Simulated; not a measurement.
# SnH₂O₂F radical: an energy map over bond length Sn2–O3 and dihedral O1–Sn2–O3–H6

A grid of calculations on FH₂O₂Sn, SMILES [OH][Sn]([OH])[F], spin multiplicity 2, to see where the energy is lowest and how it rises around there.

The runs use an electronic-structure code; UKS PBE0-D4/def2-SVP.

## (1) The system as given

SMILES `[OH][Sn]([OH])[F]`, 6 atoms, charge 0, spin multiplicity 2.

Atoms are counted from 1 here; the program's logs count them from 0.

Bond lengths: O1–Sn2 2.036 Å, O1–H5 0.980 Å, Sn2–O3 2.030 Å, Sn2–F4 1.973 Å, O3–H6 0.980 Å. Angles: Sn2–O1–H5 109.1°, O1–Sn2–O3 106.5°, O1–Sn2–F4 104.9°, O3–Sn2–F4 103.6°, Sn2–O3–H6 109.2°.

As a file:

```xyz
6
FH2O2Sn
O    -0.6187    1.3811   -0.5189
Sn   -0.4983   -0.4322    0.3986
O     1.4465   -0.6830    0.9250
F    -0.7614   -1.7501   -1.0454
H    -1.2675    1.3272   -1.2512
H     1.7416    0.0931    1.4458
```

This geometry comes from a loose relaxation at PBE in a small basis, which is not shown.

## (2) Geometry optimisation

Input file input.yaml:

```yaml
crystal:
  periodic: [false, false, false]
  atoms:
    - { symbol: O, position_ang: [-0.61869, 1.381061, -0.518925] }
    - { symbol: Sn, position_ang: [-0.498302, -0.432186, 0.398583] }
    - { symbol: O, position_ang: [1.446484, -0.683048, 0.924995] }
    - { symbol: F, position_ang: [-0.761388, -1.750134, -1.045449] }
    - { symbol: H, position_ang: [-1.267497, 1.327196, -1.251201] }
    - { symbol: H, position_ang: [1.741593, 0.093111, 1.445797] }
magnetization:
  spin_polarized: true
  initial_magnetization: 1
basis:
  gaussian: { orbitals: def2-SVP }
hamiltonian:
  xc: pbe0
  dispersion: d4
output:
  forces: true
relax:
  f_tol: 0.003
  max_steps: 120
```

Started as:

```bash
> dft run input.yaml --threads 1 --pin off --max-ram 2560MiB --backend cpu --events-out ev --progress --plain --runs-dir out
```

Standard output:

```text
Warning: RAYON_NUM_THREADS=1 ignored (pool sized by the plan → 1); use --threads N
The last accepted step is kept in <dir> (removed where the run ends without a failure and the disk answers)
Engine: dft, aarch64-unknown-linux-gnu
Functional definition: PBE0
  parameter a = 0.25
  parameter kappa = 0.804
  parameter beta = 0.06672455060314922
  exchange = (1 - a)*pbe_x(kappa = kappa, mu = beta*pi^2/3) + a*exact_x
  correlation = pbe_c(beta = beta)
898 factors; integrals over basis functions are off by at most 2.5e-4 eV
mean field evaluation 1: about -12652.2202 eV, gradient 5.4e1 eV
mean field evaluation 2: about -12612.1681 eV, gradient 1.1e2 eV
mean field evaluation 4: about -12662.7309 eV, gradient 1.1e1 eV
mean field evaluation 8: about -12663.1775 eV, gradient 4.2e-1 eV
mean field evaluation 16: about -12663.1786 eV, gradient 1.4e-4 eV
mean field -12663.17857500 eV, -465.3632292205 hartree, gradient 4.9e-5 eV, S^2 0.757616; 0 other end points of the search recorded, 0 dependent functions left out
the calculation of the forces begins
reference -12663.17860093 eV, -465.3632301735 hartree; 25, 24 occupied and 53, 54 virtual orbitals, 898 factors
relax step   1: F+E_penalty+E_count = -12663.26615877 eV  Δ(F+E_penalty+E_count) = +0.000e0 eV  max|allowed force component| = 6.245e-1 eV/Å  Δτ_max = 0.0000 Å  (31 SCF iters, accepted)
these checks for a lower state are left out or cut short: starts, cluster_reference, orbital_swaps, neighbouring_geometries, increment
898 factors; integrals over basis functions are off by at most 2.3e-4 eV
mean field -12663.21755180 eV, -465.3646615914 hartree, gradient 8.3e-6 eV, S^2 0.756283; 0 other end points of the search recorded, 0 dependent functions left out
the calculation of the forces begins
reference -12663.21757774 eV, -465.3646625449 hartree; 25, 24 occupied and 53, 54 virtual orbitals, 898 factors
relax step   2: F+E_penalty+E_count = -12663.30555034 eV  Δ(F+E_penalty+E_count) = -3.939e-2 eV  max|allowed force component| = 1.968e-1 eV/Å  Δτ_max = 0.0331 Å  (36 SCF iters, accepted)
these checks for a lower state are left out or cut short: starts, cluster_reference, orbital_swaps, neighbouring_geometries, increment
898 factors; integrals over basis functions are off by at most 2.3e-4 eV
mean field evaluation 32: about -12663.2196 eV, gradient 1.7e-5 eV
mean field -12663.21957776 eV, -465.3647360441 hartree, gradient 1.7e-5 eV, S^2 0.756156; 0 other end points of the search recorded, 0 dependent functions left out
the calculation of the forces begins
reference -12663.21960372 eV, -465.3647369982 hartree; 25, 24 occupied and 53, 54 virtual orbitals, 898 factors
relax step   3: F+E_penalty+E_count = -12663.30770711 eV  Δ(F+E_penalty+E_count) = -2.157e-3 eV  max|allowed force component| = 2.230e-2 eV/Å  Δτ_max = 0.0108 Å  (36 SCF iters, accepted)
these checks for a lower state are left out or cut short: starts, cluster_reference, orbital_swaps, neighbouring_geometries, increment
898 factors; integrals over basis functions are off by at most 2.3e-4 eV
mean field -12663.21968861 eV, -465.3647401178 hartree, gradient 1.2e-5 eV, S^2 0.756136; 0 other end points of the search recorded, 0 dependent functions left out
the calculation of the forces begins
reference -12663.21971458 eV, -465.3647410721 hartree; 25, 24 occupied and 53, 54 virtual orbitals, 898 factors
relax step   4: F+E_penalty+E_count = -12663.30785561 eV  Δ(F+E_penalty+E_count) = -1.485e-4 eV  max|allowed force component| = 2.581e-3 eV/Å  Δτ_max = 0.0057 Å  (30 SCF iters, accepted)
898 factors; integrals over basis functions are off by at most 2.3e-4 eV
mean field -12663.21968861 eV, -465.3647401178 hartree, gradient 1.2e-5 eV, S^2 0.756136; 1 other end points of the search recorded, 0 dependent functions left out
the calculation of the forces begins
reference -12663.21971458 eV, -465.3647410721 hartree; 25, 24 occupied and 53, 54 virtual orbitals, 898 factors
Total energy: -12663.30788158 eV, -465.3679811495 hartree
Atom 0 at    -0.631996     1.349015    -0.498939 Å, force    -0.001481    -0.000149    -0.001130 eV/Å
Atom 1 at    -0.491610    -0.429045     0.396714 Å, force     0.000036    -0.000355     0.001655 eV/Å
Atom 2 at     1.415705    -0.670030     0.922824 Å, force    -0.001537     0.000990    -0.000600 eV/Å
Atom 3 at    -0.754700    -1.718731    -1.036549 Å, force     0.001118    -0.001870     0.000045 eV/Å
Atom 4 at    -1.237821     1.313627    -1.252187 Å, force     0.000438     0.002581    -0.000197 eV/Å
Atom 5 at     1.742622     0.091164     1.421936 Å, force     0.001427    -0.001197     0.000227 eV/Å
Dipole moment:    -0.287610     0.347006     0.408205 e Å
```

Run time: 42 s. Hardware: 1 thread of Arm Neoverse N1, shared host; peak memory 0.21 GiB.

Step by step:

```
step  energy from step 1 (eV)  largest force component (eV/Å)
   1                   0.0000                          0.6245
   2                  -0.0394                          0.1968
   3                  -0.0415                          0.0223
   4                  -0.0417                          0.0026
```

Bond lengths before and after, largest changes first:

```
  bond  before (Å)  after (Å)  change (Å)
O1–Sn2       2.036      1.996      -0.040
Sn2–O3       2.030      1.993      -0.037
Sn2–F4       1.973      1.946      -0.027
 O3–H6       0.980      0.967      -0.013
 O1–H5       0.980      0.967      -0.013
```

## (3) Setting up the map

First coordinate, bond length Sn2–O3: 9 values from 1.754 to 2.491 Å. Second coordinate, dihedral O1–Sn2–O3–H6: 10 values from −180 to 144 °, periodic.

Nothing else is relaxed (all other coordinates rigid). Energies count from the relaxed molecule at the same level. Points are written as (first, second).

Below, 3 of the grid's runs; all are launched alike.

## (4) The run at (2.399 Å, −144°)

Input file input.yaml:

```yaml
crystal:
  periodic: [false, false, false]
  atoms:
    - { symbol: O, position_ang: [-0.631996, 1.349015, -0.498939] }
    - { symbol: Sn, position_ang: [-0.49161, -0.429045, 0.396714] }
    - { symbol: O, position_ang: [1.804057, -0.719097, 1.029947] }
    - { symbol: F, position_ang: [-0.7547, -1.718731, -1.036549] }
    - { symbol: H, position_ang: [-1.237821, 1.313627, -1.252187] }
    - { symbol: H, position_ang: [2.081156, -1.641203, 0.938626] }
magnetization:
  spin_polarized: true
  initial_magnetization: 1
basis:
  gaussian: { orbitals: def2-SVP }
hamiltonian:
  xc: pbe0
  dispersion: d4
output:
  forces: true
```

Started as:

```bash
> dft run input.yaml --threads 1 --pin off --max-ram 2560MiB --backend cpu --events-out ev --progress --plain --runs-dir out
```

Standard output:

```text
Warning: RAYON_NUM_THREADS=1 ignored (pool sized by the plan → 1); use --threads N
Engine: dft, aarch64-unknown-linux-gnu
Functional definition: PBE0
  parameter a = 0.25
  parameter kappa = 0.804
  parameter beta = 0.06672455060314922
  exchange = (1 - a)*pbe_x(kappa = kappa, mu = beta*pi^2/3) + a*exact_x
  correlation = pbe_c(beta = beta)
830 factors; integrals over basis functions are off by at most 8.1e-4 eV
mean field evaluation 1: about -12649.8775 eV, gradient 5.6e1 eV
mean field evaluation 2: about -12551.7409 eV, gradient 1.3e2 eV
mean field evaluation 4: about -12661.8880 eV, gradient 7.4e0 eV
mean field evaluation 8: about -12662.3592 eV, gradient 3.4e-1 eV
mean field evaluation 16: about -12662.4830 eV, gradient 4.5e-3 eV
mean field evaluation 32: about -12662.4830 eV, gradient 2.5e-5 eV
mean field -12662.48302236 eV, -465.3376681324 hartree, gradient 2.5e-5 eV, S^2 0.772875; 2 other end points of the search recorded, 0 dependent functions left out
the calculation of the forces begins
reference -12662.48304846 eV, -465.3376690917 hartree; 25, 24 occupied and 53, 54 virtual orbitals, 830 factors
Total energy: -12662.56935062 eV, -465.3408406376 hartree
Atom 0 at    -0.631996     1.349015    -0.498939 Å, force    -0.068335    -0.152213     0.029676 eV/Å
Atom 1 at    -0.491610    -0.429045     0.396714 Å, force     2.184445    -0.264894     0.872893 eV/Å
Atom 2 at     1.804057    -0.719097     1.029947 Å, force    -1.835325     0.734523    -0.491706 eV/Å
Atom 3 at    -0.754700    -1.718731    -1.036549 Å, force    -0.083041    -0.030919    -0.242607 eV/Å
Atom 4 at    -1.237821     1.313627    -1.252187 Å, force     0.056231     0.016526    -0.087287 eV/Å
Atom 5 at     2.081156    -1.641203     0.938626 Å, force    -0.253976    -0.303023    -0.080969 eV/Å
Dipole moment:    -0.359570    -0.148214     0.173463 e Å
```

It took 11 s on 1 thread of Arm Neoverse N1, shared host; peak memory 0.2 GiB.

That is 17.0 kcal/mol from the zero.

## (5) Grid point (2.031 Å, −144°)

Input file input.yaml:

```yaml
crystal:
  periodic: [false, false, false]
  atoms:
    - { symbol: O, position_ang: [-0.631996, 1.349015, -0.498939] }
    - { symbol: Sn, position_ang: [-0.49161, -0.429045, 0.396714] }
    - { symbol: O, position_ang: [1.451908, -0.674604, 0.93281] }
    - { symbol: F, position_ang: [-0.7547, -1.718731, -1.036549] }
    - { symbol: H, position_ang: [-1.237821, 1.313627, -1.252187] }
    - { symbol: H, position_ang: [1.729007, -1.59671, 0.84149] }
magnetization:
  spin_polarized: true
  initial_magnetization: 1
basis:
  gaussian: { orbitals: def2-SVP }
hamiltonian:
  xc: pbe0
  dispersion: d4
output:
  forces: true
```

Started as:

```bash
> dft run input.yaml --threads 1 --pin off --max-ram 2560MiB --backend cpu --events-out ev --progress --plain --runs-dir out
```

Standard output:

```text
Warning: RAYON_NUM_THREADS=1 ignored (pool sized by the plan → 1); use --threads N
Engine: dft, aarch64-unknown-linux-gnu
Functional definition: PBE0
  parameter a = 0.25
  parameter kappa = 0.804
  parameter beta = 0.06672455060314922
  exchange = (1 - a)*pbe_x(kappa = kappa, mu = beta*pi^2/3) + a*exact_x
  correlation = pbe_c(beta = beta)
830 factors; integrals over basis functions are off by at most 8.0e-4 eV
mean field evaluation 1: about -12652.2378 eV, gradient 5.4e1 eV
mean field evaluation 2: about -12615.2684 eV, gradient 1.1e2 eV
mean field evaluation 4: about -12662.7567 eV, gradient 1.0e1 eV
mean field evaluation 8: about -12663.2103 eV, gradient 4.2e-1 eV
mean field evaluation 16: about -12663.2112 eV, gradient 1.5e-4 eV
mean field -12663.21120165 eV, -465.3644282278 hartree, gradient 8.3e-5 eV, S^2 0.756982; 0 other end points of the search recorded, 0 dependent functions left out
the calculation of the forces begins
reference -12663.21122723 eV, -465.3644291680 hartree; 25, 24 occupied and 53, 54 virtual orbitals, 830 factors
Total energy: -12663.29909598 eV, -465.3676582850 hartree
Atom 0 at    -0.631996     1.349015    -0.498939 Å, force     0.069689    -0.026346     0.068173 eV/Å
Atom 1 at    -0.491610    -0.429045     0.396714 Å, force     0.646076     0.008259     0.236483 eV/Å
Atom 2 at     1.451908    -0.674604     0.932810 Å, force    -0.549124     0.229440    -0.140462 eV/Å
Atom 3 at    -0.754700    -1.718731    -1.036549 Å, force    -0.048958    -0.117849    -0.140832 eV/Å
Atom 4 at    -1.237821     1.313627    -1.252187 Å, force    -0.015436    -0.047660     0.003123 eV/Å
Atom 5 at     1.729007    -1.596710     0.841490 Å, force    -0.102246    -0.045844    -0.026486 eV/Å
Dipole moment:    -0.326539    -0.157485     0.213196 e Å
```

Run time: 8.3 s. Hardware: 1 thread of Arm Neoverse N1, shared host; peak memory 0.2 GiB.

That is 0.20 kcal/mol from the zero.

## (6) Point (2.399 Å, −72°)

Input file input.yaml:

```yaml
crystal:
  periodic: [false, false, false]
  atoms:
    - { symbol: O, position_ang: [-0.631996, 1.349015, -0.498939] }
    - { symbol: Sn, position_ang: [-0.49161, -0.429045, 0.396714] }
    - { symbol: O, position_ang: [1.804057, -0.719097, 1.029947] }
    - { symbol: F, position_ang: [-0.7547, -1.718731, -1.036549] }
    - { symbol: H, position_ang: [-1.237821, 1.313627, -1.252187] }
    - { symbol: H, position_ang: [2.36478, -0.880824, 0.25869] }
magnetization:
  spin_polarized: true
  initial_magnetization: 1
basis:
  gaussian: { orbitals: def2-SVP }
hamiltonian:
  xc: pbe0
  dispersion: d4
output:
  forces: true
```

Started as:

```bash
> dft run input.yaml --threads 1 --pin off --max-ram 2560MiB --backend cpu --events-out ev --progress --plain --runs-dir out
```

Standard output:

```text
Warning: RAYON_NUM_THREADS=1 ignored (pool sized by the plan → 1); use --threads N
Engine: dft, aarch64-unknown-linux-gnu
Functional definition: PBE0
  parameter a = 0.25
  parameter kappa = 0.804
  parameter beta = 0.06672455060314922
  exchange = (1 - a)*pbe_x(kappa = kappa, mu = beta*pi^2/3) + a*exact_x
  correlation = pbe_c(beta = beta)
830 factors; integrals over basis functions are off by at most 6.3e-4 eV
mean field evaluation 1: about -12649.8871 eV, gradient 5.5e1 eV
mean field evaluation 2: about -12558.4822 eV, gradient 1.3e2 eV
mean field evaluation 4: about -12661.8129 eV, gradient 7.3e0 eV
mean field evaluation 8: about -12662.2447 eV, gradient 8.2e-1 eV
mean field evaluation 16: about -12662.3769 eV, gradient 1.7e-2 eV
mean field evaluation 32: about -12662.3769 eV, gradient 2.4e-5 eV
mean field -12662.37686049 eV, -465.3337667556 hartree, gradient 2.5e-5 eV, S^2 0.775958; 2 other end points of the search recorded, 0 dependent functions left out
the calculation of the forces begins
reference -12662.37688656 eV, -465.3337677137 hartree; 25, 24 occupied and 53, 54 virtual orbitals, 830 factors
Total energy: -12662.46353257 eV, -465.3369518960 hartree
Atom 0 at    -0.631996     1.349015    -0.498939 Å, force    -0.096387    -0.138438    -0.030104 eV/Å
Atom 1 at    -0.491610    -0.429045     0.396714 Å, force     2.377437    -0.244296     0.730270 eV/Å
Atom 2 at     1.804057    -0.719097     1.029947 Å, force    -1.947325     0.406764     0.068999 eV/Å
Atom 3 at    -0.754700    -1.718731    -1.036549 Å, force    -0.102902     0.010004    -0.239001 eV/Å
Atom 4 at    -1.237821     1.313627    -1.252187 Å, force     0.013894     0.053423    -0.083391 eV/Å
Atom 5 at     2.364780    -0.880824     0.258690 Å, force    -0.244717    -0.087457    -0.446773 eV/Å
Dipole moment:    -0.346156     0.095959    -0.026953 e Å
```

Wall time 11 s (1 thread of Arm Neoverse N1, shared host); peak memory 0.2 GiB.

On the map this point reads 19.5 kcal/mol.

## (7) All points together

90 points were computed. Energies in kcal/mol, from the relaxed molecule at the same level:

```
dihedral O1–Sn2–O3–H6 (°) ↓, bond length Sn2–O3 (Å) →  1.754  1.846  1.938  2.031  2.123  2.215  2.307  2.399  2.491
                                                  144   19.8    6.5    1.0    0.5    3.1    7.2   12.0   16.8   21.2
                                                  108   20.0    6.6    1.0    0.5    3.1    7.2   12.0   16.8   21.2
                                                   72   19.7    6.4    0.8    0.3    2.9    7.1   11.9   16.7   21.1
                                                   36   19.4    6.2    0.7    0.4    3.0    7.4   12.3   17.2   21.6
                                                    0   19.4    6.3    1.1    0.9    3.8    8.3   13.4   18.3   22.7
                                                  −36   19.9    6.9    1.8    1.7    4.7    9.4   14.6   19.6   24.0
                                                  −72   19.8    6.8    1.7    1.6    4.6    9.3   14.5   19.5   23.9
                                                 −108   19.1    6.1    0.9    0.7    3.6    8.1   13.1   18.1   22.5
                                                 −144   19.1    5.9    0.6    0.2    2.9    7.2   12.2   17.0   21.4
                                                 −180   19.4    6.2    0.7    0.3    2.9    7.1   11.9   16.7   21.1
```

On the same grid, dipole moment (D):

| dihedral O1–Sn2–O3–H6 (°) ↓, bond length Sn2–O3 (Å) → | 1.754 | 1.846 | 1.938 | 2.031 | 2.123 | 2.215 | 2.307 | 2.399 | 2.491 |
| --- | --- | --- | --- | --- | --- | --- | --- | --- | --- |
| 144 | 3.02 | 3.00 | 3.01 | 3.05 | 3.08 | 3.10 | 3.08 | 3.03 | 2.95 |
| 108 | 3.20 | 3.18 | 3.19 | 3.22 | 3.25 | 3.26 | 3.24 | 3.19 | 3.12 |
| 72 | 3.07 | 3.05 | 3.07 | 3.11 | 3.15 | 3.16 | 3.13 | 3.06 | 2.98 |
| 36 | 2.67 | 2.67 | 2.71 | 2.77 | 2.82 | 2.84 | 2.80 | 2.71 | 2.59 |
| 0 | 2.03 | 2.08 | 2.18 | 2.29 | 2.39 | 2.44 | 2.40 | 2.28 | 2.11 |
| −36 | 1.24 | 1.40 | 1.61 | 1.83 | 2.02 | 2.13 | 2.12 | 1.98 | 1.75 |
| −72 | 0.58 | 0.88 | 1.20 | 1.49 | 1.73 | 1.87 | 1.87 | 1.73 | 1.48 |
| −108 | 1.01 | 1.13 | 1.32 | 1.53 | 1.70 | 1.79 | 1.78 | 1.65 | 1.45 |
| −144 | 1.84 | 1.86 | 1.92 | 2.02 | 2.11 | 2.15 | 2.13 | 2.05 | 1.92 |
| −180 | 2.55 | 2.53 | 2.56 | 2.61 | 2.66 | 2.68 | 2.66 | 2.60 | 2.51 |

Energy (kcal/mol) at eleven even steps along the easiest path on the interpolated surface, from its minimum near (2.031 Å, −144°): −0.2, 0.1, 0.8, 1.3, 0.8, 0.1, 0.0, 0.2, 0.3, 0.0, −0.2.

## (8) Results

| quantity | value |
| --- | --- |
| lowest point | (2.031 Å, −144°), 0.20 kcal/mol |
| highest computed point | (2.491 Å, −36°), 23.8 kcal/mol above the lowest |
| dipole moment (D) | 0.58 at (1.754 Å, −72°) to 3.26 at (2.215 Å, 108°); 2.02 at the lowest point |
| time for the whole task | 21 min on 1 thread, shared host |

In words: The lowest computed point is at (2.031 Å, −144°), 0.20 kcal/mol from the relaxed molecule at the same level. The grid is coarse, so the true minimum lies between grid points and may sit elsewhere than the lowest one. The highest computed point, (2.491 Å, −36°), lies 23.8 kcal/mol above the lowest. On the interpolated surface the easiest way out of the lowest well to its copy in the next cell or period passes a barrier of about 1.5 kcal/mol. Round the minimum the two coordinates are nearly uncoupled.
